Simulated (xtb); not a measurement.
# GFN1-xTB run of SiCl2F2 (SMILES F[Si](F)(Cl)Cl)

Aim: a structure relaxation of SiCl2F2. 

The results are computed with xtb 6.7.1.

6 further runs of the same task are left out: 6 set aside as unsound or not needed.

## Step 1: The system as given

The species is SiCl2F2 (5 atoms), meant as a singlet with charge 0. As SMILES, `F[Si](F)(Cl)Cl`. All atoms were displaced at random from a relaxed shape. The run starts from this shape.

Bond lengths: F1–Si2 1.484 Å, Si2–F3 1.637 Å, Si2–Cl4 2.055 Å, Si2–Cl5 2.027 Å. Angles: F1–Si2–F3 103.5°, F1–Si2–Cl4 115.2°, F1–Si2–Cl5 112.5°, F3–Si2–Cl4 105.4°, F3–Si2–Cl5 103.8°, Cl4–Si2–Cl5 114.8°.

## Step 2: A geometry optimisation at GFN1-xTB

Contents of struc.xyz:

```xyz
5

F      0.133970    -0.188960     1.589460
Si     0.009700     0.005820     0.124010
F      1.084860    -1.061700    -0.495820
Cl    -1.806980    -0.523520    -0.677160
Cl     0.713790     1.807940    -0.481420
```

On the command line:

```bash
$ xtb struc.xyz --gfn 1 -o tight --uhf 0 > xtb.out 2> xtb.err
```

Standard output:

```text
* xtb version 6.7.1
[...]
          :  # basis functions                  38          :
[...]
          :  # electrons                        32          :
[...]
          :  Hamiltonian                  GFN1-xTB          :
[...]
          :  net charge                          0          :
          :  unpaired electrons                  0          :
[...]
   *** convergence criteria satisfied after 10 iterations ***
[...]
   *** GEOMETRY OPTIMIZATION CONVERGED AFTER 8 ITERATIONS ***
[...]
   *** convergence criteria satisfied after 3 iterations ***
[...]
         ::                     SUMMARY                     ::
         :::::::::::::::::::::::::::::::::::::::::::::::::::::
         :: total energy             -20.927500042610 Eh    ::
         :: gradient norm              0.000291051903 Eh/a0 ::
         :: HOMO-LUMO gap              8.392275086293 eV    ::
         ::.................................................::
         :: SCC energy               -20.982299573685 Eh    ::
         :: -> electrostatic           0.027204551911 Eh    ::
         :: repulsion energy           0.056682180798 Eh    ::
         :: dispersion energy         -0.001882649723 Eh    ::
         :: halogen bond corr.         0.000000000000 Eh    ::
         :: add. restraining           0.000000000000 Eh    ::
         :: total charge              -0.000000000000 e     ::
         :::::::::::::::::::::::::::::::::::::::::::::::::::::
[...]
        16        2.0000           -0.4727291             -12.8636 (HOMO)
        17                         -0.1643186              -4.4713 (LUMO)
[...]
     #   Z sym  total        # sym  WBO       # sym  WBO       # sym  WBO
 ---------------------------------------------------------------------------
     1   9 F    1.310 --     2 Si   1.221
     2  14 Si   5.214 --     4 Cl   1.386     5 Cl   1.386     1 F    1.221
                             3 F    1.221
     3   9 F    1.309 --     2 Si   1.221
     4  17 Cl   1.497 --     2 Si   1.386
     5  17 Cl   1.497 --     2 Si   1.386
 ---------------------------------------------------------------------------
[...]
          | TOTAL ENERGY              -20.927500042610 Eh   |
          | GRADIENT NORM               0.000291051903 Eh/α |
          | HOMO-LUMO GAP               8.392275086293 eV   |
           -------------------------------------------------
[...]
```

Standard error:

```text
normal termination of xtb
```

Wall time 0.15 s (1 thread of Intel Xeon at 2.70GHz, shared host).

The path in brief:

```tsv
step	energy from the first frame kept (eV)
0	0.0000
1	-0.1915
2	-0.2651
3	-0.2802
4	-0.2838
5	-0.2849
6	-0.2850
7	-0.2850
```

After the run. Bond lengths: F1–Si2 1.589 Å, Si2–F3 1.589 Å, Si2–Cl4 2.002 Å, Si2–Cl5 2.002 Å. Angles: F1–Si2–F3 105.1°, F1–Si2–Cl4 109.0°, F1–Si2–Cl5 109.0°, F3–Si2–Cl4 108.9°, F3–Si2–Cl5 109.0°, Cl4–Si2–Cl5 115.4°.

## Step 3: Results

Level: GFN1-xTB.

| quantity | value |
| --- | --- |
| total energy at the end | -20.92750 Eh |
| dipole moment | 0.89 D |
| HOMO energy | -12.86 eV |
| LUMO energy | -4.47 eV |
| HOMO–LUMO gap | 8.39 eV |
| dispersion energy | -4.94 kJ/mol |

What this shows: At the final geometry: Bond lengths: F1–Si2 1.589 Å, Si2–F3 1.589 Å, Si2–Cl4 2.002 Å, Si2–Cl5 2.002 Å. Angles: F1–Si2–F3 105.1°, F1–Si2–Cl4 109.0°, F1–Si2–Cl5 109.0°, F3–Si2–Cl4 108.9°, F3–Si2–Cl5 109.0°, Cl4–Si2–Cl5 115.4°. The optimisation took 8 steps and changed the energy by -0.285 eV.
